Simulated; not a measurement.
# ZrMo2C2: from a guess to a relaxed structure

Where does this trial cell of ZrMo2C2 go when cell and atoms are let free?

Method: DFT PBE, scalar-relativistic, plane waves, PAW.

1 further run of the same task is left out (it didn't finish).

### 1 Starting point

It takes space group I4/mmm (No. 139, tetragonal). Conventional cell: a = 5.427 Å, b = 5.427 Å, c = 6.478 Å, α = 90.00°, β = 90.00°, γ = 90.00°. Around Zr (site symmetry 4/mmm) lie 4 Mo at 2.71 Å. Mo (site symmetry mmm) is surrounded by 2 C at 1.62 Å. Around C (site symmetry -4m2) lie 2 Mo at 1.62 Å.

Structure file:

```cif
data_structure
_symmetry_space_group_name_H-M 'P 1'
_symmetry_Int_Tables_number 1
_cell_length_a 5.0218
_cell_length_b 5.0218
_cell_length_c 5.0218
_cell_angle_alpha 114.585
_cell_angle_beta 114.585
_cell_angle_gamma 99.667
_cell_volume 95.40
loop_
_atom_site_label
_atom_site_type_symbol
_atom_site_fract_x
_atom_site_fract_y
_atom_site_fract_z
_atom_site_occupancy
Zr1 Zr 0.00000 0.00000 0.00000 1
Mo1 Mo 0.50000 0.00000 0.50000 1
Mo2 Mo 0.00000 0.50000 0.50000 1
C1 C 0.75000 0.25000 0.50000 1
C2 C 0.25000 0.75000 0.50000 1
```

The cell is invented: random cell by space group and Wyckoff sites (I4/mmm, No. 139). Its size is a rough estimate.

### 2 The guess as it stands, on a coarse mesh

input.yaml reads:

```yaml
crystal:
  lattice:
    - [-2.71356169, 2.71356169, 3.23911863]
    - [2.71356169, -2.71356169, 3.23911863]
    - [2.71356169, 2.71356169, -3.23911863]
  atoms:
    - { symbol: Zr, position: [0.0, 0.0, 0.0] }
    - { symbol: Mo, position: [0.5, 0.0, 0.5] }
    - { symbol: Mo, position: [0.0, 0.5, 0.5] }
    - { symbol: C, position: [0.75, 0.25, 0.5] }
    - { symbol: C, position: [0.25, 0.75, 0.5] }
basis:
  ecutwfc: 420
kpoints:
  mp_grid: { grid: [4, 4, 4] }
hamiltonian:
  xc: pbe
scf:
  occupations: { method: gaussian, width: 0.1 }
  lower_state_search: "off"
output:
  forces: true
  stress: true
  eigenvalues: true
```

The run is started by

```console
> dft run input.yaml --threads 1 --pin off --max-ram 2560MiB --backend cpu --events-out ev --progress --plain --runs-dir out
```

Standard output (excerpt; [...] marks lines left out):

```text
Warning: RAYON_NUM_THREADS=1 ignored (pool sized by the plan → 1); use --threads N
[...]
Pseudopotentials: kind: paw
Pseudopotential: Zr, paw, valence charge 12, recommended cutoff 420 eV (normal), Zr.paw
Pseudopotential: Mo, paw, valence charge 14, recommended cutoff 420 eV (normal), Mo.paw
Pseudopotential: C, paw, valence charge 4, recommended cutoff 420 eV (normal), C.paw
Functional definition: PBE
[...]
Crystal: 5 atoms, lattice volume = 95.404 Å³
Basis set: ecut = 420 eV, 1859 PW (Γ), exchange–correlation on 72×72×72 points (8 copies of the dense FFT grid, shifted against one another)
Bands: 29, of which v1, the nominal top of the filled ones, is band 24 counted from 1 (23 counted from 0)
Symmetry: 16 space group operations
[...]
SCF converged after 9 iterations
Free energy (F): -14580.482765 eV
[...]
E sigma→0 (E₀):  -14580.471610 eV
Entropy (-TS):   -0.022309 eV (-4.462 meV/atom)
Fermi energy:    10.727491 eV
[...]
--- Forces (eV/Å), atoms counted from 1 ---
  atom   1  Zr     0.00000000     0.00000000     0.00000000
  atom   2  Mo    -0.00000000     0.00000000    -0.00000000
  atom   3  Mo    -0.00000000    -0.00000000    -0.00000000
  atom   4  C     -0.00000000     0.00000000     0.00000000
  atom   5  C     -0.00000000    -0.00000000    -0.00000000
[...]
--- Stress (GPa, compression-positive) ---
       -4.850030       0.000000      -0.000000
        0.000000      -4.850030       0.000000
       -0.000000      -0.000000     131.352663
  P = ⅓ Tr σ = 40.5509 GPa (405.509 kbar)
--- Band table (eV; the first three rows and the last of 13) ---
[...]
```

Run time: 3.1 s. Hardware: 1 thread of Intel Xeon at 2.70GHz, shared host; peak memory 0.4 GiB.

From the probe: pressure 40.6 GPa, largest force 0.00 eV/Å, gap on this mesh none (metal). A cheap, loose relaxation comes first.

### 3 Rough relaxation on the coarse mesh

Changes to input.yaml since step 2:

```diff
@@ -24 +24,6 @@
   eigenvalues: true
+relax:
+  adjacent_minimum: "off"
+  f_tol: 0.04
+  max_steps: 70
+  cell: { stress_tol: 0.4 }
```

The run is started by

```console
> dft run input.yaml --threads 1 --pin off --max-ram 2560MiB --backend cpu --events-out ev --progress --plain --runs-dir out
```

Standard output:

```text
Warning: RAYON_NUM_THREADS=1 ignored (pool sized by the plan → 1); use --threads N
Engine: dft, x86_64-unknown-linux-gnu
Pseudopotentials: kind: paw
Pseudopotential: Zr, paw, valence charge 12, recommended cutoff 420 eV (normal), Zr.paw
Pseudopotential: Mo, paw, valence charge 14, recommended cutoff 420 eV (normal), Mo.paw
Pseudopotential: C, paw, valence charge 4, recommended cutoff 420 eV (normal), C.paw
Functional definition: PBE
  parameter kappa = 0.804
  parameter beta = 0.06672455060314922
  exchange = pbe_x(kappa = kappa, mu = beta*pi^2/3)
  correlation = pbe_c(beta = beta)
Crystal: 5 atoms, lattice volume = 95.404 Å³
Basis set: ecut = 420 eV, 1859 PW (Γ), exchange–correlation on 72×72×72 points (8 copies of the dense FFT grid, shifted against one another)
Bands: 29, of which v1, the nominal top of the filled ones, is band 24 counted from 1 (23 counted from 0)
Symmetry: 16 space group operations
Space group: I4/mmm (ITA 139), of the structure as read, at distance tolerance 4.6e-5 Å
k-points: 13 of 64
Non-local potential: Zr, projectors of the file, l = 0: 3, l = 1: 2, l = 2: 2, l = 3: 2
Non-local potential: Mo, projectors of the file, l = 0: 3, l = 1: 2, l = 2: 2, l = 3: 1
Non-local potential: C, projectors of the file, l = 0: 2, l = 1: 2, l = 2: 1
PAW form: soft (Blöchl's): semilocal exchange-correlation on the pseudo side does not see the compensation charge
PAW one-centre angular grid: Zr, 590 points (default); XC on 64 Gauss nodes
PAW one-centre angular grid: Mo, 590 points (default); XC on 64 Gauss nodes
PAW one-centre angular grid: C, 110 points (default); XC on 64 Gauss nodes
Initial density: superposition of atomic densities (neutral atoms: chi_scale 0, normalization atom), corrected by the library's trained network
Initial wavefunctions: pseudopotential atomic-orbital guess
Functional: x = pbe(κ = 0.804, μ = 0.2195149727645171), c = pbe(β = 0.06672455060314922)
SCF iter   1: F=—  HF=-14580.682531 eV  |F-HF|=—  |Δ(HF+E_count)|=         —  Δρ=3.22e-2  dr2=1.38e0  ethr=1.77e-3  ⟨swp⟩=5.0  Hψ=1448  notcnv=0
preconditioner: auto → LDOS  [metal: Δε(μ)=0.069 eV  Ē_g=5.567 eV  σ=0.100 eV  W_gap=0.36  n_scr=18 (ndim 8)  ℏωp=18.6 eV  f_vac=0.019  D(μ)=4.45/eV (n_scr^D=42)  β→1.0]
SCF iter   2: F=—  HF=-14580.642602 eV  |F-HF|=—  |Δ(HF+E_count)|=   3.99e-2  Δρ=2.84e-2  dr2=1.80e0  ethr=1.77e-3  ⟨swp⟩=3.2  Hψ=777  notcnv=0  defer=2
preconditioner: auto → Kerker (q_TF=auto, 2.433 Å⁻¹)  [metal: Δε(μ)=0.053 eV  Ē_g=5.199 eV  σ=0.100 eV  W_gap=0.29  n_scr=18 (ndim 8)  ℏωp=18.6 eV  f_vac=0.005  D(μ)=7.05/eV (n_scr^D=70)  β→0.5]
SCF iter   3: F=—  HF=-14580.490148 eV  |F-HF|=—  |Δ(HF+E_count)|=   1.52e-1  Δρ=8.00e-3  dr2=9.49e-2  ethr=1.77e-3  ⟨swp⟩=2.0  Hψ=560  notcnv=0  defer=2
SCF iter   4: F=—  HF=-14580.481885 eV  |F-HF|=—  |Δ(HF+E_count)|=   8.26e-3  Δρ=1.83e-3  dr2=2.50e-3  ethr=1.98e-4  ⟨swp⟩=1.4  Hψ=484  notcnv=0  defer=2
SCF iter   5: F=—  HF=-14580.482762 eV  |F-HF|=—  |Δ(HF+E_count)|=   8.78e-4  Δρ=5.97e-4  dr2=4.12e-4  ethr=5.22e-6  ⟨swp⟩=2.0  Hψ=531  notcnv=0  defer=2
SCF iter   6: F=—  HF=-14580.482743 eV  |F-HF|=—  |Δ(HF+E_count)|=   1.98e-5  Δρ=1.75e-4  dr2=4.72e-5  ethr=8.59e-7  ⟨swp⟩=2.0  Hψ=514  notcnv=0  defer=2
SCF iter   7: F=—  HF=-14580.482766 eV  |F-HF|=—  |Δ(HF+E_count)|=   2.29e-5  Δρ=1.04e-4  dr2=1.84e-5  ethr=9.83e-8  ⟨swp⟩=2.3  Hψ=476  notcnv=0  defer=2
SCF iter   8: F=—  HF=-14580.482765 eV  |F-HF|=—  |Δ(HF+E_count)|=   4.42e-7  Δρ=3.19e-5  dr2=1.71e-6  ethr=3.83e-8  ⟨swp⟩=2.1  Hψ=499  notcnv=0  defer=2
SCF iter   9: F=-14580.482765 eV  HF=-14580.482765 eV  |F-HF|=2.04e-8  |Δ(HF+E_count)|=   2.36e-7  Δρ=7.29e-6  dr2=9.76e-8  ethr=2.08e-10  ⟨swp⟩=4.2  Hψ=1583  notcnv=0
SCF 1 converged in 9 iterations: F = -14580.482765 eV  dr2 = 9.76e-8
relax step   1: F+E_penalty+E_count = -14580.48276486 eV  Δ(F+E_penalty+E_count) = +0.000e0 eV  max|allowed force component| = 4.163e-18 eV/Å  Δτ_max = 0.0000 Å  P = +40.551 GPa  Ω = 95.404 Å³  (9 SCF iters, dr2 threshold 1.00e-7 eV, accepted)
Crystal: 5 atoms, lattice volume = 99.317 Å³
Basis set: ecut = 420 eV, 1963 PW (Γ), exchange–correlation on 72×72×72 points (8 copies of the dense FFT grid, shifted against one another)
Initial density: handed on by an earlier stage of this run
Initial wavefunctions: those handed on with the density
iter 1 solved again at ethr=5.52e-4 eV; its pass at ethr=3.10e-3 eV (dr2=2.65e-1 eV) is discarded
SCF iter   1: F=—  HF=-14583.748042 eV  |F-HF|=—  |Δ(HF+E_count)|=         —  Δρ=1.48e-2  dr2=2.67e-1  ethr=5.52e-4  ⟨swp⟩=1.0  Hψ=2181  notcnv=0
preconditioner: auto → Kerker (q_TF=auto, 2.417 Å⁻¹)  [metal: Δε(μ)=0.032 eV  Ē_g=4.966 eV  σ=0.100 eV  W_gap=0.18  n_scr=18 (ndim 8)  ℏωp=18.3 eV  f_vac=0.008  D(μ)=7.71/eV (n_scr^D=80)]
SCF iter   2: F=—  HF=-14583.701307 eV  |F-HF|=—  |Δ(HF+E_count)|=   4.67e-2  Δρ=6.27e-3  dr2=5.42e-2  ethr=5.52e-4  ⟨swp⟩=2.0  Hψ=499  notcnv=0
SCF iter   3: F=—  HF=-14583.688578 eV  |F-HF|=—  |Δ(HF+E_count)|=   1.27e-2  Δρ=1.29e-3  dr2=3.76e-3  ethr=1.13e-4  ⟨swp⟩=2.0  Hψ=510  notcnv=0
SCF iter   4: F=—  HF=-14583.687858 eV  |F-HF|=—  |Δ(HF+E_count)|=   7.20e-4  Δρ=4.66e-4  dr2=5.28e-4  ethr=7.83e-6  ⟨swp⟩=2.1  Hψ=520  notcnv=0
SCF iter   5: F=—  HF=-14583.687815 eV  |F-HF|=—  |Δ(HF+E_count)|=   4.32e-5  Δρ=1.75e-4  dr2=5.16e-5  ethr=1.10e-6  ⟨swp⟩=2.0  Hψ=487  notcnv=0
SCF iter   6: F=—  HF=-14583.687824 eV  |F-HF|=—  |Δ(HF+E_count)|=   9.19e-6  Δρ=6.11e-5  dr2=5.51e-6  ethr=1.08e-7  ⟨swp⟩=2.2  Hψ=516  notcnv=0
SCF iter   7: F=-14583.687826 eV  HF=-14583.687826 eV  |F-HF|=3.44e-7  |Δ(HF+E_count)|=   2.08e-6  Δρ=1.80e-5  dr2=3.54e-7  ethr=1.04e-9  ⟨swp⟩=4.1  Hψ=1621  notcnv=0
SCF 2 converged in 7 iterations: F = -14583.687826 eV  dr2 = 3.54e-7
relax step   2: F+E_penalty+E_count = -14583.68782633 eV  Δ(F+E_penalty+E_count) = -3.205e0 eV  max|allowed force component| = 9.714e-18 eV/Å  Δτ_max = 0.0000 Å  P = +25.999 GPa  Ω = 99.317 Å³  energy of the carried Pulay correction = -2.380e-3 eV  (7 SCF iters, dr2 threshold 5.00e-7 eV, accepted)
Crystal: 5 atoms, lattice volume = 102.414 Å³
Basis set: ecut = 420 eV, 1995 PW (Γ), exchange–correlation on 72×72×72 points (8 copies of the dense FFT grid, shifted against one another)
iter 1 solved again at ethr=8.60e-4 eV; its pass at ethr=3.10e-3 eV (dr2=4.13e-1 eV) is discarded
SCF iter   1: F=—  HF=-14585.842394 eV  |F-HF|=—  |Δ(HF+E_count)|=         —  Δρ=1.69e-2  dr2=4.14e-1  ethr=8.60e-4  ⟨swp⟩=1.1  Hψ=2206  notcnv=0
preconditioner: auto → LDOS  [metal: Δε(μ)=0.041 eV  Ē_g=4.689 eV  σ=0.100 eV  W_gap=0.23  n_scr=18 (ndim 8)  ℏωp=18.0 eV  f_vac=0.018  D(μ)=9.13/eV (n_scr^D=112)  β→1.0]
SCF iter   2: F=—  HF=-14585.760536 eV  |F-HF|=—  |Δ(HF+E_count)|=   8.19e-2  Δρ=5.88e-3  dr2=2.71e-2  ethr=8.60e-4  ⟨swp⟩=2.6  Hψ=641  notcnv=0
SCF iter   3: F=—  HF=-14585.756533 eV  |F-HF|=—  |Δ(HF+E_count)|=   4.00e-3  Δρ=8.49e-4  dr2=6.65e-4  ethr=5.65e-5  ⟨swp⟩=2.2  Hψ=641  notcnv=0
SCF iter   4: F=—  HF=-14585.756592 eV  |F-HF|=—  |Δ(HF+E_count)|=   5.98e-5  Δρ=3.44e-4  dr2=1.66e-4  ethr=1.39e-6  ⟨swp⟩=2.0  Hψ=526  notcnv=0
SCF iter   5: F=—  HF=-14585.756576 eV  |F-HF|=—  |Δ(HF+E_count)|=   1.60e-5  Δρ=1.12e-4  dr2=7.72e-6  ethr=3.45e-7  ⟨swp⟩=2.1  Hψ=526  notcnv=0
SCF iter   6: F=—  HF=-14585.756581 eV  |F-HF|=—  |Δ(HF+E_count)|=   4.40e-6  Δρ=2.64e-5  dr2=1.04e-6  ethr=1.61e-8  ⟨swp⟩=2.4  Hψ=644  notcnv=0
SCF iter   7: F=-14585.756581 eV  HF=-14585.756581 eV  |F-HF|=9.53e-9  |Δ(HF+E_count)|=   1.20e-8  Δρ=5.31e-6  dr2=3.34e-8  ethr=1.04e-9  ⟨swp⟩=5.7  Hψ=1382  notcnv=0
SCF 3 converged in 7 iterations: F = -14585.756581 eV  dr2 = 3.34e-8
relax step   3: F+E_penalty+E_count = -14585.75658087 eV  Δ(F+E_penalty+E_count) = -2.069e0 eV  max|allowed force component| = 5.551e-18 eV/Å  Δτ_max = 0.0000 Å  P = +13.545 GPa  Ω = 102.414 Å³  energy of the carried Pulay correction = -3.888e-3 eV  (7 SCF iters, dr2 threshold 5.00e-7 eV, accepted)
[... from here on, the SCF cycles and remarks between the steps are left out ...]
relax step   4: F+E_penalty+E_count = -14587.00939248 eV  Δ(F+E_penalty+E_count) = -1.253e0 eV  max|allowed force component| = 2.776e-18 eV/Å  Δτ_max = 0.0000 Å  P = +5.642 GPa  Ω = 102.697 Å³  energy of the carried Pulay correction = -2.874e-3 eV  (7 SCF iters, dr2 threshold 5.00e-7 eV, accepted)
relax step   5: F+E_penalty+E_count = -14587.73846089 eV  Δ(F+E_penalty+E_count) = -7.291e-1 eV  max|allowed force component| = 5.551e-17 eV/Å  Δτ_max = 0.0000 Å  P = +5.303 GPa  Ω = 96.433 Å³  energy of the carried Pulay correction = +3.898e-3 eV  (7 SCF iters, dr2 threshold 5.00e-7 eV, accepted)
relax step   6: F+E_penalty+E_count = -14587.76109088 eV  Δ(F+E_penalty+E_count) = -2.263e-2 eV  max|allowed force component| = 1.041e-17 eV/Å  Δτ_max = 0.0000 Å  P = -4.002 GPa  Ω = 101.600 Å³  energy of the carried Pulay correction = +5.766e-4 eV  (6 SCF iters, dr2 threshold 5.00e-7 eV, accepted)
relax step   7: F+E_penalty+E_count = -14587.82842997 eV  Δ(F+E_penalty+E_count) = -6.734e-2 eV  max|allowed force component| = 5.551e-17 eV/Å  Δτ_max = 0.0000 Å  P = -0.235 GPa  Ω = 99.491 Å³  energy of the carried Pulay correction = +1.850e-3 eV  (6 SCF iters, dr2 threshold 5.00e-7 eV, accepted)
relax step   8: F+E_penalty+E_count = -14587.82872705 eV  Δ(F+E_penalty+E_count) = -2.971e-4 eV  max|allowed force component| = 1.388e-17 eV/Å  Δτ_max = 0.0000 Å  P = +0.024 GPa  Ω = 99.314 Å³  energy of the carried Pulay correction = +1.977e-3 eV  (4 SCF iters, dr2 threshold 5.00e-7 eV, accepted)
relax step   9: F+E_penalty+E_count = -14587.91552462 eV  Δ(F+E_penalty+E_count) = -8.680e-2 eV  max|allowed force component| = 1.943e-17 eV/Å  Δτ_max = 0.0000 Å  P = +1.009 GPa  Ω = 99.314 Å³  stress off target by 2.82e0 GPa  SCF on the basis re-selected at this cell (its energy is not comparable with the rows above)  (5 SCF iters)
relax step  10: F+E_penalty+E_count = -14587.91957223 eV  Δ(F+E_penalty+E_count) = -4.048e-3 eV  max|allowed force component| = 1.006e-17 eV/Å  Δτ_max = 0.0000 Å  P = +0.139 GPa  Ω = 99.717 Å³  energy of the carried Pulay correction = -3.476e-4 eV  (5 SCF iters, dr2 threshold 5.00e-7 eV, accepted)
iter 1 solved again at ethr=1.63e-7 eV; its pass at ethr=3.10e-3 eV (dr2=7.81e-5 eV) is discarded
SCF iter   1: F=—  HF=-14587.919849 eV  |F-HF|=—  |Δ(HF+E_count)|=         —  Δρ=5.04e-5  dr2=1.84e-7  ethr=1.63e-7  ⟨swp⟩=3.1  Hψ=2494  notcnv=0
preconditioner: auto → LDOS  [metal: Δε(μ)=0.067 eV  Ē_g=4.527 eV  σ=0.100 eV  W_gap=0.34  n_scr=22 (ndim 8)  ℏωp=18.2 eV  f_vac=0.020  D(μ)=4.11/eV (n_scr^D=34)  β→1.0]
SCF iter   2: F=—  HF=-14587.919885 eV  |F-HF|=—  |Δ(HF+E_count)|=   3.66e-5  Δρ=6.50e-6  dr2=7.63e-8  ethr=3.83e-10  ⟨swp⟩=2.0  Hψ=609  notcnv=0
SCF iter   3: F=—  HF=-14587.919885 eV  |F-HF|=—  |Δ(HF+E_count)|=   3.75e-8  Δρ=2.29e-6  dr2=6.54e-9  ethr=1.59e-10  ⟨swp⟩=2.0  Hψ=510  notcnv=0
SCF iter   4: F=-14587.919885 eV  HF=-14587.919885 eV  |F-HF|=1.24e-9  |Δ(HF+E_count)|=   2.43e-8  Δρ=5.59e-7  dr2=3.38e-10  ethr=6.67e-12  ⟨swp⟩=4.8  Hψ=1292  notcnv=0
SCF 11 converged in 4 iterations: F = -14587.919885 eV  dr2 = 3.38e-10
relax step  11: F+E_penalty+E_count = -14587.91988547 eV  Δ(F+E_penalty+E_count) = -3.132e-4 eV  max|allowed force component| = 9.714e-18 eV/Å  Δτ_max = 0.0000 Å  P = +0.140 GPa  Ω = 99.717 Å³  stress off target by 1.48e-1 GPa  SCF on the basis re-selected at this cell (its energy is not comparable with the rows above)  (4 SCF iters)
basis re-selected at this cell: Δ(F+E_penalty+E_count) = -3.132e-4 eV, ΔP = +0.000 GPa vs the last step (what re-selecting the basis moved, of the pressure what is left beyond the Pulay correction that the steps carried, after the strain that the cell walked since its last selection, with what the two solves' SCF thresholds leave and, on support functions, any second-order correction that the steps lacked; it is no measure of the basis error at this ecutwfc). This SCF's stress stands 1.48e-1 GPa from its target on what of the cell is left free (relax.cell.stress_tol is 4.00e-1 GPa) and its largest allowed force component is 9.71e-18 eV/Å (relax.f_tol is 4.00e-2 eV/Å): within both
SCF converged after 4 iterations
Free energy (F): -14587.919885 eV
Harris-Foulkes:  -14587.919885 eV  (|F-HF|=1.24e-9)
Internal energy: -14587.899335 eV  (E = F + TS)
E sigma→0 (E₀):  -14587.909610 eV
Entropy (-TS):   -0.020551 eV (-4.110 meV/atom)
Fermi energy:    9.435613 eV
--- Per-component energies (eV) ---
  E_band       = -543.040707
  E_kinetic    = 1380.657036
  E_local      = -4063.496975  (includes V_loc(G=0)·N_el)
  E_nonlocal   = 427.649274
  E_hartree    = 1425.899490
  E_xc         = -617.294738
  E_vxc        = -757.941004  (∫ρ·V_xc dr)
  E_paw        = -9555.047521  (= ΣΔE_a)
  E_vpaw       = -381.708884  (= ΣTr[D̂ρ^β])
  E_aug_tail   = 0.000139  (compensation charges beyond the density's cutoff)
  E_ewald      = -3586.266039
  E_smearing   = -0.020551  (= −TS)
  E_closure    = 0.000000  (closes the sum)
  Σ components = -14587.919885   (vs F -14587.919885, Δ=0.00e0)
--- Forces (eV/Å), atoms counted from 1 ---
  atom   1  Zr     0.00000000     0.00000000     0.00000000
  atom   2  Mo     0.00000000     0.00000000     0.00000000
  atom   3  Mo     0.00000000     0.00000000     0.00000000
  atom   4  C      0.00000000    -0.00000000     0.00000000
  atom   5  C     -0.00000000    -0.00000000     0.00000000
  max |Σ_I F_I| component: 2.08e-17 eV/Å
--- Stress (GPa, compression-positive) ---
        0.147528       0.000000       0.000000
        0.000000       0.147528      -0.000000
       -0.000000       0.000000       0.124391
  P = ⅓ Tr σ = 0.1398 GPa (1.398 kbar)
--- Band table (eV; the first three rows and the last of 13) ---
  k-point 0: bands = ["-51.0071", "-50.9945", "-39.5624", "-25.4885", "-25.4885", "-25.1820", "-25.1804", "-25.0702", "-25.0702", "-17.7137", "-17.4278", "-17.4278", "-0.9411", "1.9080", "5.0800", "5.2946", "5.2946", "6.0787", "6.0876", "6.4097", "8.2597", "9.5200", "9.5200", "9.7596", "10.0146", "10.0146", "10.9848", "11.6380", "12.7444"]
  k-point 1: bands = ["-51.0033", "-50.9970", "-39.5772", "-25.4048", "-25.4024", "-25.1859", "-25.1751", "-25.0933", "-25.0548", "-17.7228", "-17.5943", "-17.5934", "-0.7328", "1.6330", "5.0373", "5.4671", "6.2233", "6.7111", "6.8988", "7.4704", "8.4450", "9.1870", "9.4531", "9.5691", "9.6091", "9.7169", "10.1124", "11.9809", "12.0541"]
  k-point 2: bands = ["-50.9996", "-50.9996", "-39.5919", "-25.3209", "-25.3159", "-25.1899", "-25.1697", "-25.1140", "-25.0366", "-17.7616", "-17.7603", "-17.7319", "-0.5058", "1.4193", "4.9880", "5.6634", "6.7249", "7.4489", "8.1638", "8.3910", "9.0011", "9.2738", "9.6377", "9.7649", "9.8712", "9.9240", "10.0244", "10.8675", "10.8899"]
  k-point 12: bands = ["-51.0070", "-50.9945", "-39.5624", "-25.4897", "-25.4897", "-25.2017", "-25.1628", "-25.0696", "-25.0696", "-17.7159", "-17.4284", "-17.4284", "-0.1943", "1.0263", "4.8272", "6.2073", "6.2147", "6.3722", "6.5796", "6.5796", "8.0397", "8.0397", "8.2858", "8.5457", "8.5457", "10.4135", "10.9597", "11.4105", "12.0901"]
--- Relaxed structure (9 steps of the walk, 9 accepted, 2 SCFs on fresh bases) ---
  F+E_penalty+E_count = -14587.91988547 eV   max|allowed force component| = 9.714e-18 eV/Å   (the final SCF, on the basis selected at the relaxed cell)
  cell:  # Å, volume = 99.7165 Å³
    - [-2.5062941995463555, 2.5062941995463555, 3.9686524449449676]
    - [2.5062941995463555, -2.5062941995463555, 3.9686524449449676]
    - [2.5062941995463555, 2.5062941995463555, -3.9686524449449676]
  atoms:
    - { symbol: Zr, position: [1.8724748430435895e-34, 5.237562400682713e-35, -1.0655147275574061e-34] }
    - { symbol: Mo, position: [0.5, -1.2097486992069487e-33, 0.5] }
    - { symbol: Mo, position: [-1.950694618113107e-33, 0.5, 0.5] }
    - { symbol: C, position: [0.75, 0.25000000000000006, 0.5] }
    - { symbol: C, position: [0.25000000000000006, 0.75, 0.5] }
```

Run time: 30 s. Hardware: 1 thread of Intel Xeon at 2.70GHz, shared host; peak memory 0.42 GiB.

The steps of the relaxation:

| step | E - E(step 1) (eV/cell) | largest force component (eV/Å) | pressure (GPa) | volume (Å³) |
| --- | --- | --- | --- | --- |
| 1 | 0.0000 | 0.0000 | 40.55 | 95.40 |
| 2 | -3.2051 | 0.0000 | 26.00 | 99.32 |
| 3 | -5.2738 | 0.0000 | 13.55 | 102.41 |
| 4 | -6.5266 | 0.0000 | 5.64 | 102.70 |
| 5 | -7.2557 | 0.0000 | 5.30 | 96.43 |
| 6 | -7.2783 | 0.0000 | -4.00 | 101.60 |
| 7 | -7.3457 | 0.0000 | -0.24 | 99.49 |
| 8 | -7.3460 | 0.0000 | 0.02 | 99.31 |
| 9 | -7.4328 | 0.0000 | 1.01 | 99.31 |
| 10 | -7.4368 | 0.0000 | 0.14 | 99.72 |
| 11 | -7.4371 | 0.0000 | 0.14 | 99.72 |

Step 1 is the start. Steps 9, 11 each repeat the geometry before them on a plane-wave basis chosen anew, so the energy can jump there without any move.

Lengths and angles in the start's conventional setting:

|  | before | after | change |
| --- | --- | --- | --- |
| a (Å) | 5.427 | 5.013 | -7.6 % |
| b (Å) | 5.427 | 5.013 | -7.6 % |
| c (Å) | 6.478 | 7.937 | +22.5 % |
| volume (Å³/atom) | 19.08 | 19.94 | +4.5 % |
| shortest distance (Å) | 1.620 | 1.984 | +22.5 % |
| space group (0.01 Å) | I4/mmm | I4/mmm | same |

Forces and stress were held to the start's 16 operations: a distortion of lower symmetry was not tested.

(Continued in part 2 of 3.)
